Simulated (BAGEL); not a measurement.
# HF/def2-SVP (density fitting with cc-pvqz-jkfit) run of C2H5BClF (SMILES BC(F)CCl)

Aim: the energy change on altering one bond length of C2H5BClF at HF/def2-SVP (density fitting with cc-pvqz-jkfit), from 2 runs. 

The results are computed with BAGEL 1.2.2.

5 further runs of the same task are left out: 3 that didn't finish, 2 set aside as unsound or not needed.

### 1 The molecule

C2H5BClF: 10 atoms, total charge 0, spin state singlet. SMILES: `BC(F)CCl`. Geometry: relaxed at PBE0-D4/def2-TZVP. This is one conformer, not always the lowest.

Bond lengths: B1–C2 1.558 Å, C2–F3 1.386 Å, C2–C4 1.509 Å, C4–Cl5 1.782 Å, B1–H6 1.192 Å, B1–H7 1.195 Å, C2–H8 1.109 Å, C4–H9 1.090 Å, C4–H10 1.089 Å. Some angles: B1–C2–F3 113.9°, B1–C2–C4 115.3°, F3–C2–C4 109.7°, C2–C4–Cl5 112.6°, B1–C2–H8 102.6°, F3–C2–H8 107.0°, C4–C2–H8 107.5°, C2–B1–H6 120.8°, C2–B1–H7 118.2°, C2–C4–H9 110.7°.

### 2 The energy at HF/def2-SVP (density fitting with cc-pvqz-jkfit)

Input file calc.json:

```json
{ "bagel": [

{
  "title": "molecule",
  "basis": "svp",
  "df_basis": "cc-pvqz-jkfit",
  "angstrom": "true",
  "geometry": [
    { "atom": "B", "xyz": [      -1.309200,      -0.711700,      -0.281200 ] },
    { "atom": "C", "xyz": [       0.178900,      -0.496800,       0.126500 ] },
    { "atom": "F", "xyz": [       0.520300,      -1.080300,       1.336000 ] },
    { "atom": "C", "xyz": [       0.655300,       0.934900,       0.100000 ] },
    { "atom": "Cl", "xyz": [       2.428700,       1.067800,       0.206300 ] },
    { "atom": "H", "xyz": [      -2.010300,      -1.450800,       0.336900 ] },
    { "atom": "H", "xyz": [      -1.707400,      -0.172300,      -1.270600 ] },
    { "atom": "H", "xyz": [       0.728500,      -1.046200,      -0.665100 ] },
    { "atom": "H", "xyz": [       0.248500,       1.491800,       0.943700 ] },
    { "atom": "H", "xyz": [       0.349800,       1.412800,      -0.829700 ] }
  ]
},

{ "title": "hf" },

{ "title": "print", "file": "orbitals.molden", "orbitals": "true" }

]}
```

Run with:

```
$ BAGEL_NUM_THREADS=1 BAGEL calc.json > calc.out
```

Output:

```text
* using 1 threads per process

  ===============================================================
  ===============================================================

  *** Geometry ***

  { "atom" : "B", "xyz" : [     -2.474029,     -1.344918,     -0.531391 ] },
  { "atom" : "C", "xyz" : [      0.338072,     -0.938816,      0.239050 ] },
  { "atom" : "F", "xyz" : [      0.983225,     -2.041471,      2.524674 ] },
  { "atom" : "C", "xyz" : [      1.238338,      1.766705,      0.188973 ] },
  { "atom" : "Cl", "xyz" : [      4.589578,      2.017850,      0.389850 ] },
  { "atom" : "H", "xyz" : [     -3.798916,     -2.741615,      0.636649 ] },
  { "atom" : "H", "xyz" : [     -3.226518,     -0.325600,     -2.401086 ] },
  { "atom" : "H", "xyz" : [      1.376665,     -1.977031,     -1.256857 ] },
  { "atom" : "H", "xyz" : [      0.469597,      2.819093,      1.783335 ] },
  { "atom" : "H", "xyz" : [      0.661026,      2.669805,     -1.567906 ] },

  Number of auxiliary basis functions:      827

  Since a DF basis is specified, we compute 2- and 3-index integrals:
    o Being stored without compression. Storage requirement is 0.065 GB

  Number of basis functions:       99
  Number of electrons      :       48

    * METHOD: MOLECULE                             0.57

  *** RHF ***

  === Nuclear Repulsion ===
   208.8146849902

      * DIIS with orbital gradients will be used.

  === RHF iteration (svp) ===
      0       -661.80121327          0.01176390           0.13
      1       -661.90683417          0.00586714           0.14
      2       -661.93080289          0.00157710           0.13
      3       -661.93305883          0.00029176           0.13
      4       -661.93312733          0.00008154           0.13
      5       -661.93313521          0.00002773           0.13
      6       -661.93313629          0.00000913           0.13
      7       -661.93313641          0.00000329           0.12
      8       -661.93313643          0.00000142           0.13
      9       -661.93313643          0.00000067           0.14
     10       -661.93313643          0.00000026           0.13
     11       -661.93313643          0.00000009           0.13
     12       -661.93313643          0.00000004           0.13
     13       -661.93313643          0.00000001           0.13
     14       -661.93313643          0.00000001           0.12
    * SCF iteration converged.

    * Permanent dipole moment:
           (    0.912022,    -0.265290,     0.715395) a.u.

    * METHOD: HF                                   2.19

    * METHOD: PRINT                                0.01

  ===============================================================
```

Wall time 3.3 s (1 thread of Intel Xeon 6975P-C (Granite Rapids), shared host); peak memory 0.22 GiB.

### 3 The distorted shape

Input file job.json:

```json
{ "bagel" : [

{
  "title" : "molecule",
  "basis" : "svp",
  "df_basis" : "cc-pvqz-jkfit",
  "angstrom" : true,
  "geometry" : [
    { "atom" : "B", "xyz" : [      -1.391646,      -0.629284,      -0.162451 ] },
    { "atom" : "C", "xyz" : [       0.096454,      -0.414384,       0.245249 ] },
    { "atom" : "F", "xyz" : [       0.437854,      -0.997884,       1.454749 ] },
    { "atom" : "C", "xyz" : [       0.572854,       1.017316,       0.218749 ] },
    { "atom" : "Cl", "xyz" : [       2.346254,       1.150216,       0.325049 ] },
    { "atom" : "H", "xyz" : [      -2.092746,      -1.368384,       0.455649 ] },
    { "atom" : "H", "xyz" : [      -1.789846,      -0.089884,      -1.151851 ] },
    { "atom" : "H", "xyz" : [       0.728500,      -1.046200,      -0.665100 ] },
    { "atom" : "H", "xyz" : [       0.166054,       1.574216,       1.062449 ] },
    { "atom" : "H", "xyz" : [       0.267354,       1.495216,      -0.710951 ] }
  ]
},

{
  "title" : "hf"
},

{
  "title" : "print",
  "file" : "orbitals.molden",
  "orbitals" : true
}

]}
```

Run with:

```
$ BAGEL_NUM_THREADS=1 BAGEL job.json > job.out
```

Output:

```text
* using 1 threads per process

  ===============================================================
  ===============================================================

  *** Geometry ***

  { "atom" : "B", "xyz" : [     -2.629830,     -1.189174,     -0.306988 ] },
  { "atom" : "C", "xyz" : [      0.182272,     -0.783072,      0.463453 ] },
  { "atom" : "F", "xyz" : [      0.827424,     -1.885727,      2.749077 ] },
  { "atom" : "C", "xyz" : [      1.082537,      1.922449,      0.413376 ] },
  { "atom" : "Cl", "xyz" : [      4.433777,      2.173593,      0.614254 ] },
  { "atom" : "H", "xyz" : [     -3.954717,     -2.585871,      0.861052 ] },
  { "atom" : "H", "xyz" : [     -3.382319,     -0.169856,     -2.176683 ] },
  { "atom" : "H", "xyz" : [      1.376665,     -1.977031,     -1.256857 ] },
  { "atom" : "H", "xyz" : [      0.313797,      2.974837,      2.007738 ] },
  { "atom" : "H", "xyz" : [      0.505226,      2.825549,     -1.343503 ] },

  Number of auxiliary basis functions:      827

  Since a DF basis is specified, we compute 2- and 3-index integrals:
    o Being stored without compression. Storage requirement is 0.065 GB

  Number of basis functions:       99
  Number of electrons      :       48

    * METHOD: MOLECULE                             0.57

  *** RHF ***

  === Nuclear Repulsion ===
   208.0647321879

      * DIIS with orbital gradients will be used.

  === RHF iteration (svp) ===
      0       -661.78375172          0.01184407           0.13
      1       -661.89121290          0.00601908           0.14
      2       -661.91678209          0.00158903           0.12
      3       -661.91915312          0.00030139           0.12
      4       -661.91923171          0.00008908           0.12
      5       -661.91924163          0.00003160           0.12
      6       -661.91924310          0.00001034           0.12
      7       -661.91924328          0.00000375           0.12
      8       -661.91924330          0.00000171           0.12
      9       -661.91924331          0.00000077           0.12
     10       -661.91924331          0.00000029           0.13
     11       -661.91924331          0.00000010           0.12
     12       -661.91924331          0.00000004           0.12
     13       -661.91924331          0.00000002           0.12
     14       -661.91924331          0.00000001           0.12
    * SCF iteration converged.

    * Permanent dipole moment:
           (    0.904857,    -0.296288,     0.674215) a.u.

    * METHOD: HF                                   2.12

    * METHOD: PRINT                                0.01

  ===============================================================
```

Wall time 3 s (1 thread of Intel Xeon 6975P-C (Granite Rapids), shared host); peak memory 0.22 GiB.

### 4 Results

Level: HF/def2-SVP (density fitting with cc-pvqz-jkfit).

| quantity | value |
| --- | --- |
| first shape: total energy | -661.93314 Eh |
| first shape: dipole moment | 3.02 D |
| first shape: HOMO energy | -11.80 eV |
| first shape: LUMO energy | 1.62 eV |
| first shape: HOMO–LUMO gap | 13.42 eV |
| distorted shape: total energy | -661.91924 Eh |
| distorted shape: dipole moment | 2.97 D |
| distorted shape: HOMO energy | -11.81 eV |
| distorted shape: LUMO energy | 1.59 eV |
| distorted shape: HOMO–LUMO gap | 13.41 eV |
| energy change with the C2–H8 bond stretched from 1.109 to 1.276 Å | 0.378 eV |

With the C2–H8 bond stretched from 1.109 to 1.276 Å the energy rises by 0.38 eV (36.5 kJ/mol). The first shape isn't relaxed at this level, so the change isn't measured from a minimum.
